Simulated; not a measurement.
**ReW3: candidate structures**

2 trial structures of ReW3 are relaxed, then compared.

Computed with an electronic-structure code (DFT PBE, scalar-relativistic, plane waves, PAW, unless a step's input says otherwise).

### 1 The starting structure

Symmetry: P6_3/mmc, No. 194, hexagonal system. Conventional cell: a = 5.685 Å, b = 5.685 Å, c = 4.563 Å, α = 90.00°, β = 90.00°, γ = 120.00°. Around Re (site symmetry -6m2) lie 12 W at 2.81 to 2.84 Å. W (site symmetry mm2) has 4 Re at 2.81 to 2.84 Å and 8 W at 2.81 to 2.85 Å as nearest neighbours.

As a file:

```
CELL_PARAMETERS angstrom
5.68496 0.00000 0.00000
-2.84248 4.92332 0.00000
0.00000 0.00000 4.56306
ATOMIC_POSITIONS crystal
Re 0.33333 0.66667 0.25000
Re 0.66667 0.33333 0.75000
W 0.83300 0.66600 0.25000
W 0.16700 0.83300 0.75000
W 0.33400 0.16700 0.25000
W 0.16700 0.33400 0.75000
W 0.83300 0.16700 0.25000
W 0.66600 0.83300 0.75000
```

This is candidate A: Ni3Sn (D0_19) type (P6_3/mmc, No. 194).

### 2 Quick check of gap, pressure and forces (candidate A)

input.yaml reads:

```yaml
crystal:
  lattice:
    - [5.6849580738, 0.0, 0.0]
    - [-2.8424790369, 4.9233181114, 0.0]
    - [0.0, 0.0, 4.5630559996]
  atoms:
    - { symbol: Re, position: [0.3333333333, 0.6666666667, 0.25] }
    - { symbol: Re, position: [0.6666666667, 0.3333333333, 0.75] }
    - { symbol: W, position: [0.833, 0.666, 0.25] }
    - { symbol: W, position: [0.167, 0.833, 0.75] }
    - { symbol: W, position: [0.334, 0.167, 0.25] }
    - { symbol: W, position: [0.167, 0.334, 0.75] }
    - { symbol: W, position: [0.833, 0.167, 0.25] }
    - { symbol: W, position: [0.666, 0.833, 0.75] }
basis:
  ecutwfc: 420
kpoints:
  mp_grid: { grid: [6, 6, 4] }
hamiltonian:
  xc: pbe
scf:
  occupations: { method: gaussian, width: 0.1 }
  lower_state_search: "off"
output:
  forces: true
  stress: true
  eigenvalues: true
```

Command:

```
$ dft run input.yaml --threads 1 --pin off --max-ram 2560MiB --backend cpu --events-out ev --progress --plain --runs-dir out
```

What it wrote, cut to the lines that bear on the results:

```text
[...]
SCF converged after 6 iterations
Free energy (F): -84041.676414 eV
[...]
E sigma→0 (E₀):  -84041.651027 eV
Entropy (-TS):   -0.050774 eV (-6.347 meV/atom)
Fermi energy:    21.890815 eV
[...]
--- Forces (eV/Å), atoms counted from 1 ---
  atom   1  Re    -0.00000000     0.00000000     0.00000000
  atom   2  Re    -0.00000000    -0.00000000     0.00000000
  atom   3  W      0.00000000    -0.16880580     0.00000000
  atom   4  W      0.14619011    -0.08440290     0.00000000
  atom   5  W      0.14619011     0.08440290     0.00000000
  atom   6  W      0.00000000     0.16880580     0.00000000
  atom   7  W     -0.14619011     0.08440290     0.00000000
  atom   8  W     -0.14619011    -0.08440290     0.00000000
[...]
--- Stress (GPa, compression-positive) ---
       -2.048701       0.000000       0.000000
       -0.000000      -2.048701       0.000000
        0.000000       0.000000       7.030602
  P = ⅓ Tr σ = 0.9777 GPa (9.777 kbar)
--- Band table (eV; the first three rows and the last of 21) ---
[...]
```

It took 10 s on 1 thread of Arm Neoverse V1, shared host; peak memory 0.46 GiB.

Read-out: pressure 1.0 GPa, largest force 0.17 eV/Å, gap on this mesh none (metal). The gap decides the next run's mesh: 12×12×8 points.

### 3 The relaxation (candidate A)

Changes to input.yaml since step 2:

```diff
@@ -17,3 +17,3 @@
 kpoints:
-  mp_grid: { grid: [6, 6, 4] }
+  mp_grid: { grid: [12, 12, 8] }
 hamiltonian:
@@ -22,3 +22,2 @@
   occupations: { method: gaussian, width: 0.1 }
-  lower_state_search: "off"
 output:
@@ -27 +26,10 @@
   eigenvalues: true
+  write_density: true
+  write_potential: true
+  elf: true
+  volumetric_format: npy
+relax:
+  adjacent_minimum: "off"
+  f_tol: 0.01
+  max_steps: 80
+  cell: { stress_tol: 0.05 }
```

Command:

```
$ dft run input.yaml --threads 1 --pin off --max-ram 2560MiB --backend cpu --events-out ev --progress --plain --runs-dir out
```

What it wrote:

```text
Warning: RAYON_NUM_THREADS=1 ignored (pool sized by the plan → 1); use --threads N
Engine: dft, aarch64-unknown-linux-gnu
Pseudopotentials: kind: paw
Pseudopotential: Re, paw, valence charge 15, recommended cutoff 420 eV (normal), Re.paw
Pseudopotential: W, paw, valence charge 14, recommended cutoff 420 eV (normal), W.paw
Functional definition: PBE
  parameter kappa = 0.804
  parameter beta = 0.06672455060314922
  exchange = pbe_x(kappa = kappa, mu = beta*pi^2/3)
  correlation = pbe_c(beta = beta)
Crystal: 8 atoms, lattice volume = 127.715 Å³
Basis set: ecut = 420 eV, 2535 PW (Γ), exchange–correlation on 80×80×64 points (8 copies of the dense FFT grid, shifted against one another)
Bands: 69, of which v1, the nominal top of the filled ones, is band 57 counted from 1 (56 counted from 0)
Symmetry: 24 space group operations
Space group: P63/mmc (ITA 194), of the structure as read, at distance tolerance 5.0e-5 Å
k-points: 95 of 1152
Non-local potential: Re, projectors of the file, l = 0: 3, l = 1: 2, l = 2: 2, l = 3: 1
Non-local potential: W, projectors of the file, l = 0: 3, l = 1: 2, l = 2: 2, l = 3: 1
PAW form: soft (Blöchl's): semilocal exchange-correlation on the pseudo side does not see the compensation charge
PAW one-centre angular grid: Re, 590 points (default); XC on 64 Gauss nodes
PAW one-centre angular grid: W, 590 points (default); XC on 64 Gauss nodes
Initial density: superposition of atomic densities (neutral atoms: chi_scale 0, normalization atom), corrected by the library's trained network
Initial wavefunctions: pseudopotential atomic-orbital guess
Functional: x = pbe(κ = 0.804, μ = 0.2195149727645171), c = pbe(β = 0.06672455060314922)
SCF iter   1: F=—  HF=-84041.646071 eV  |F-HF|=—  |Δ(HF+E_count)|=         —  Δρ=8.54e-3  dr2=8.39e-2  ethr=1.77e-3  ⟨swp⟩=4.3  Hψ=21335  notcnv=0  defer=9
preconditioner: auto → Kerker (q_TF=auto, 2.677 Å⁻¹)  [metal: Δε(μ)=0.004 eV  Ē_g=4.748 eV  σ=0.100 eV  W_gap=0.02  n_scr=44 (ndim 8)  ℏωp=23.2 eV  f_vac=0.000  D(μ)=11.31/eV (n_scr^D=136)]
SCF iter   2: F=—  HF=-84041.634026 eV  |F-HF|=—  |Δ(HF+E_count)|=   1.20e-2  Δρ=5.21e-3  dr2=3.17e-2  ethr=7.36e-5  ⟨swp⟩=1.7  Hψ=7761  notcnv=0  defer=19
SCF iter   3: F=—  HF=-84041.626578 eV  |F-HF|=—  |Δ(HF+E_count)|=   7.45e-3  Δρ=6.35e-4  dr2=4.07e-4  ethr=2.78e-5  ⟨swp⟩=2.0  Hψ=8547  notcnv=0  defer=19
SCF iter   4: F=—  HF=-84041.626532 eV  |F-HF|=—  |Δ(HF+E_count)|=   4.54e-5  Δρ=1.09e-4  dr2=1.13e-5  ethr=3.57e-7  ⟨swp⟩=2.5  Hψ=10369  notcnv=0  defer=19
SCF iter   5: F=—  HF=-84041.626503 eV  |F-HF|=—  |Δ(HF+E_count)|=   2.93e-5  Δρ=2.68e-5  dr2=7.78e-7  ethr=9.90e-9  ⟨swp⟩=2.4  Hψ=9407  notcnv=0  defer=19
SCF iter   6: F=-84041.626503 eV  HF=-84041.626503 eV  |F-HF|=2.91e-10  |Δ(HF+E_count)|=   6.67e-8  Δρ=3.61e-6  dr2=9.11e-9  ethr=8.77e-11  ⟨swp⟩=13.7  Hψ=44299  notcnv=0
SCF 1 converged in 6 iterations: F = -84041.626503 eV  dr2 = 9.11e-9
relax step   1: F+E_penalty+E_count = -84041.62650299 eV  Δ(F+E_penalty+E_count) = +0.000e0 eV  max|allowed force component| = 2.062e-1 eV/Å  Δτ_max = 0.0000 Å  P = +1.086 GPa  Ω = 127.715 Å³  (6 SCF iters, dr2 threshold 1.00e-7 eV, accepted)
[... from here on, the SCF cycles and remarks between the steps are left out ...]
relax step   2: F+E_penalty+E_count = -84041.94009505 eV  Δ(F+E_penalty+E_count) = -3.136e-1 eV  max|allowed force component| = 4.055e-1 eV/Å  Δτ_max = 0.0226 Å  P = -0.432 GPa  Ω = 128.929 Å³  energy of the carried Pulay correction = -6.523e-4 eV  (6 SCF iters, dr2 threshold 8.00e-7 eV, accepted)
relax step   3: F+E_penalty+E_count = -84041.74463922 eV  Δ(F+E_penalty+E_count) = +1.955e-1 eV  max|allowed force component| = 4.011e-1 eV/Å  Δτ_max = 0.0304 Å  P = +4.427 GPa  Ω = 127.932 Å³  energy of the carried Pulay correction = -1.174e-4 eV  (6 SCF iters, dr2 threshold 8.00e-7 eV, rejected (line search))
relax step   4: F+E_penalty+E_count = -84041.97076965 eV  Δ(F+E_penalty+E_count) = -3.067e-2 eV  max|allowed force component| = 1.136e-1 eV/Å  Δτ_max = 0.0195 Å  P = -1.380 GPa  Ω = 129.392 Å³  energy of the carried Pulay correction = -8.996e-4 eV  (8 SCF iters, accepted)
relax step   5: F+E_penalty+E_count = -84041.97552308 eV  Δ(F+E_penalty+E_count) = -4.753e-3 eV  max|allowed force component| = 1.289e-2 eV/Å  Δτ_max = 0.0043 Å  P = -0.074 GPa  Ω = 128.881 Å³  energy of the carried Pulay correction = -6.264e-4 eV  (6 SCF iters, dr2 threshold 8.00e-7 eV, accepted)
relax step   6: F+E_penalty+E_count = -84041.97560255 eV  Δ(F+E_penalty+E_count) = -7.946e-5 eV  max|allowed force component| = 1.287e-4 eV/Å  Δτ_max = 0.0004 Å  P = -0.017 GPa  Ω = 128.845 Å³  energy of the carried Pulay correction = -6.075e-4 eV  (6 SCF iters, dr2 threshold 1.07e-7 eV, accepted)
relax step   7: F+E_penalty+E_count = -84041.97682399 eV  Δ(F+E_penalty+E_count) = -1.221e-3 eV  max|allowed force component| = 1.878e-4 eV/Å  Δτ_max = 0.0000 Å  P = -0.013 GPa  Ω = 128.845 Å³  stress off target by 2.75e-2 GPa  SCF on the basis re-selected at this cell (its energy is not comparable with the rows above)  (8 SCF iters)
basis re-selected at this cell: Δ(F+E_penalty+E_count) = -1.221e-3 eV, ΔP = +0.003 GPa vs the last step (what re-selecting the basis moved, of the pressure what is left beyond the Pulay correction that the steps carried, after the strain that the cell walked since its last selection, with what the two solves' SCF thresholds leave and, on support functions, any second-order correction that the steps lacked; it is no measure of the basis error at this ecutwfc). The dense FFT grid was sized anew with the basis: this SCF ran on 40×40×36 points, the steps before it on 40×40×32, so part of this shift can come from that change (see relax.cell in the input reference). This SCF's stress stands 2.75e-2 GPa from its target on what of the cell is left free (relax.cell.stress_tol is 5.00e-2 GPa) and its largest allowed force component is 1.88e-4 eV/Å (relax.f_tol is 1.00e-2 eV/Å): within both
SCF converged after 8 iterations
Free energy (F): -84041.976824 eV
Harris-Foulkes:  -84041.976824 eV  (|F-HF|=2.91e-11)
Internal energy: -84041.930925 eV  (E = F + TS)
E sigma→0 (E₀):  -84041.953875 eV
Entropy (-TS):   -0.045899 eV (-5.737 meV/atom)
Fermi energy:    21.806781 eV
--- Per-component energies (eV) ---
  E_band       = -725.045221
  E_kinetic    = 3775.333259
  E_local      = -5364.580826  (includes V_loc(G=0)·N_el)
  E_nonlocal   = 101.876983
  E_hartree    = 1917.549069
  E_xc         = -2406.186200
  E_vxc        = -2036.489570  (∫ρ·V_xc dr)
  E_paw        = -68692.646884  (= ΣΔE_a)
  E_vpaw       = -1036.282750  (= ΣTr[D̂ρ^β])
  E_aug_tail   = -0.000454  (compensation charges beyond the density's cutoff)
  E_ewald      = -13373.275872
  E_smearing   = -0.045899  (= −TS)
  E_closure    = 0.000000  (closes the sum)
  Σ components = -84041.976824   (vs F -84041.976824, Δ=0.00e0)
--- Forces (eV/Å), atoms counted from 1 ---
  atom   1  Re     0.00000000     0.00000000     0.00000000
  atom   2  Re     0.00000000    -0.00000000     0.00000000
  atom   3  W     -0.00000000     0.00018783     0.00000000
  atom   4  W     -0.00016267     0.00009392     0.00000000
  atom   5  W     -0.00016267    -0.00009392     0.00000000
  atom   6  W      0.00000000    -0.00018783     0.00000000
  atom   7  W      0.00016267    -0.00009392     0.00000000
  atom   8  W      0.00016267     0.00009392     0.00000000
  max |Σ_I F_I| component: 2.79e-18 eV/Å
--- Stress (GPa, compression-positive) ---
       -0.027490       0.000000       0.000000
        0.000000      -0.027490       0.000000
        0.000000       0.000000       0.015251
  P = ⅓ Tr σ = -0.0132 GPa (-0.132 kbar)
--- Band table (eV; the first three rows and the last of 95) ---
  k-point 0: bands = ["-57.8794", "-57.8786", "-51.8697", "-51.8132", "-51.7800", "-51.7800", "-51.7521", "-51.7521", "-19.8405", "-19.8145", "-19.8145", "-19.8137", "-19.7909", "-19.7909", "-16.7212", "-16.5741", "-16.4678", "-16.2676", "-16.2676", "-16.2536", "-16.2536", "-16.1977", "-16.1977", "-15.8927", "-15.8723", "-15.8723", "-15.8050", "-15.6931", "-15.6180", "-15.6180", "-15.5973", "-15.5973", "12.5802", "15.7740", "16.5983", "16.6098", "16.6098", "16.6264", "16.6345", "16.6345", "17.1509", "17.1509", "17.2874", "20.0365", "20.3413", "20.3413", "20.5621", "20.7183", "20.7183", "20.7238", "21.0290", "21.0290", "21.0746", "21.1780", "21.1780", "21.4474", "21.5151", "21.5151", "21.6902", "21.6989", "21.6989", "23.3065", "23.3065", "25.8507", "25.8507", "26.2092", "26.2092", "26.7085", "26.8241"]
[... 3 lines left out ...]
--- Relaxed structure (6 steps of the walk, 5 accepted, 1 SCFs on fresh bases) ---
  F+E_penalty+E_count = -84041.97682399 eV   max|allowed force component| = 1.878e-4 eV/Å   (the final SCF, on the basis selected at the relaxed cell)
  cell:  # Å, volume = 128.8453 Å³
    - [5.551127361399298, 3.397093160282649e-36, 0.0]
    - [-2.775563680699649, 4.807417314614672, 0.0]
    - [0.0, 0.0, 4.828093119326903]
  atoms:
    - { symbol: Re, position: [0.33333333333333326, 0.6666666666666666, 0.24999999999999997] }
    - { symbol: Re, position: [0.6666666666666666, 0.33333333333333326, 0.7499999999999999] }
    - { symbol: W, position: [0.8322928716161702, 0.6645857432323407, 0.24999999999999997] }
    - { symbol: W, position: [0.16770712838382962, 0.8322928716161702, 0.7499999999999999] }
    - { symbol: W, position: [0.33541425676765935, 0.1677071283838297, 0.24999999999999997] }
    - { symbol: W, position: [0.1677071283838297, 0.3354142567676594, 0.7499999999999999] }
    - { symbol: W, position: [0.8322928716161702, 0.1677071283838297, 0.24999999999999997] }
    - { symbol: W, position: [0.6645857432323407, 0.8322928716161702, 0.7499999999999999] }
```

Run time: 7.6 min. Hardware: 1 thread of Arm Neoverse V1, shared host; peak memory 0.82 GiB.

Step by step:

| step | energy from step 1 (eV/cell) | largest force component (eV/Å) | pressure (GPa) | volume (Å³) |
| --- | --- | --- | --- | --- |
| 1 | 0.0000 | 0.2062 | 1.09 | 127.71 |
| 2 | -0.3136 | 0.4055 | -0.43 | 128.93 |
| 3 | -0.1181 | 0.4011 | 4.43 | 127.93 |
| 4 | -0.3443 | 0.1136 | -1.38 | 129.39 |
| 5 | -0.3490 | 0.0129 | -0.07 | 128.88 |
| 6 | -0.3491 | 0.0001 | -0.02 | 128.85 |
| 7 | -0.3503 | 0.0002 | -0.01 | 128.85 |

Step 1 is the start. Step 7 repeats the geometry before it on a plane-wave basis chosen anew for that cell, so its energy need not be comparable with the rows above. Step 3 was tried and not accepted.

|  | before | after | change |
| --- | --- | --- | --- |
| a (Å) | 5.685 | 5.551 | -2.4 % |
| b (Å) | 5.685 | 5.551 | -2.4 % |
| c (Å) | 4.563 | 4.828 | +5.8 % |
| volume (Å³/atom) | 15.96 | 16.11 | +0.9 % |
| shortest distance (Å) | 2.809 | 2.758 | -1.8 % |
| space group (0.01 Å) | P6_3/mmc | P6_3/mmc | same |

Forces and stress were held to the start's 24 operations: a distortion of lower symmetry was not tested.

Density in a lattice plane of the grid's cell (edges 5.55 and 5.55 Å, at 0.250 of the third edge), which holds Re and W.

Ten even steps from ' ' (0.32 e/Å³) to '@' (6.87 e/Å³):
```
                                                
                                                
                  ......                  ......
..            ..--====--..            ..::====--
::          ::++%%@@%%++::          ::==**##**==
..        ::++@@@@@@%%++..        ::++##**####==
        ..==%%@@@@@@##--        ..==##****##**::
        ::++%%@@@@**--..        ::++######**--..
        ..==++**==::..          ::==++++==::    
        ....::....              ....::....      
                                                
                                                
                  ......                  ......
..            ..--====--..            ..--====--
::          ::==######++::          ::++######==
..        ::++##****##==..        ::++##**####==
        ..==##****##**--        ..==##****##**::
        ::==######**--..        ::++######++--  
        ..--++++==::            ..--++++==::    
          ..::..                  ..::..        
```
Columns run along the first of these edges and rows up along the second, over one cell in 24 and 20 even steps from the bottom left corner. Atoms in the plane (fractional): Re at (0.33, 0.67), W at (0.83, 0.66), W at (0.34, 0.17), W at (0.83, 0.17).

ELF in the same plane.

Ten even steps from ' ' (0.09) to '@' (0.73):
```
++====--::::::::--==++++++++==::::::::::--======
----====------====--------======------==----::::
--::--==++====----======------==++==------======
++::::====----++##%%%%##++----====--::++##%%@@%%
**::::==----**@@@@@@@@@@**----==::::**@@@@%%@@@@
++::------**@@%%****@@@@++--------**@@**::--##@@
----==--++%%@@**==##@@##----==::++@@%%..  ==@@##
::====--**@@@@%%%%@@##==--++----**@@%%++**@@%%==
++++==--++%%@@@@%%**====++++----**@@@@@@%%##==--
****==--==++**++==--==****++----==******==----++
++++==----::------==++++++====--::::------====++
::--======--====----::::----====----====----::::
--::--==++==--::--==++==--::--==++++==----==++==
++::::====--::==##%%@@%%++----====----++##@@@@%%
**::--==--::**@@@@%%@@@@**----==----**@@@@%%@@@@
++::------**@@**::::##@@++::------**@@**..::##@@
----==--++@@%%::  ==@@##--------++@@%%..  ==@@##
--==----**@@%%++**@@%%==--==----**@@%%++**@@##==
++++----**%%@@@@%%**==--++++----**%%@@@@%%**----
**++--::==++**++--::--++**++--::--++**++==::--++
```
Columns run along the first of these edges and rows up along the second, over one cell in 24 and 20 even steps from the bottom left corner. Atoms in the plane (fractional): Re at (0.33, 0.67), W at (0.83, 0.66), W at (0.34, 0.17), W at (0.83, 0.17).

Both are smooth fields of the valence electrons: close to the nuclei they are not physical.

The highest ELF values outside the cores: 0.55 between the atoms, 1.7 Å from Re.

### 4 Candidate B: Li3N type (P6/mmm, No. 191)

The structure is hexagonal, space group P6/mmm (No. 191). Conventional cell: a = 4.140 Å, b = 4.140 Å, c = 4.370 Å, α = 90.00°, β = 90.00°, γ = 120.00°. Re (site symmetry 6/mmm) has 8 W at 2.18 to 2.39 Å as nearest neighbours. Around W (site symmetry 6/mmm) lie 2 Re at 2.18 Å. W (site symmetry -6m2) is surrounded by 3 Re at 2.39 Å and 3 W at 2.39 Å.

```
Re W
1.0
     4.14023    0.00000    0.00000
    -2.07011    3.58554    0.00000
     0.00000    0.00000    4.36958
Re W
1 3
Direct
  0.00000 0.00000 0.00000
  0.00000 0.00000 0.50000
  0.33333 0.66667 0.00000
  0.66667 0.33333 0.00000
```

### 5 A first look at the start (candidate B)

input.yaml reads:

```yaml
crystal:
  lattice:
    - [4.1402290772, 0.0, 0.0]
    - [-2.0701145386, 3.5855435584, 0.0]
    - [0.0, 0.0, 4.369582155]
  atoms:
    - { symbol: Re, position: [0.0, 0.0, 0.0] }
    - { symbol: W, position: [0.0, 0.0, 0.5] }
    - { symbol: W, position: [0.3333333333, 0.6666666667, 0.0] }
    - { symbol: W, position: [0.6666666667, 0.3333333333, 0.0] }
basis:
  ecutwfc: 420
kpoints:
  mp_grid: { grid: [6, 6, 4] }
hamiltonian:
  xc: pbe
scf:
  occupations: { method: gaussian, width: 0.1 }
  lower_state_search: "off"
output:
  forces: true
  stress: true
  eigenvalues: true
```

Command:

```
$ dft run input.yaml --threads 1 --pin off --max-ram 2560MiB --backend cpu --events-out ev --progress --plain --runs-dir out
```

What it wrote, cut to the lines that bear on the results:

```text
[...]
SCF converged after 7 iterations
Free energy (F): -42009.133873 eV
[...]
E sigma→0 (E₀):  -42009.126194 eV
Entropy (-TS):   -0.015358 eV (-3.840 meV/atom)
Fermi energy:    21.953385 eV
[...]
--- Forces (eV/Å), atoms counted from 1 ---
  atom   1  Re     0.00000000     0.00000000     0.00000000
  atom   2  W     -0.00000000     0.00000000     0.00000000
  atom   3  W      0.00000000    -0.00000000    -0.00000000
  atom   4  W     -0.00000000     0.00000000     0.00000000
[...]
--- Stress (GPa, compression-positive) ---
      107.527711      -0.000000      -0.000000
       -0.000000     107.527711      -0.000000
       -0.000000      -0.000000      83.233888
  P = ⅓ Tr σ = 99.4298 GPa (994.298 kbar)
--- Band table (eV; the first three rows and the last of 21) ---
[...]
```

It took 2.7 s on 1 thread of Arm Neoverse V1, shared host; peak memory 0.34 GiB.

Read-out: pressure 99.4 GPa, largest force 0.00 eV/Å, gap on this mesh none (metal). With stress or forces this large, a rough relaxation on a coarse mesh goes ahead of the careful one.

[end of part 1 of 3]
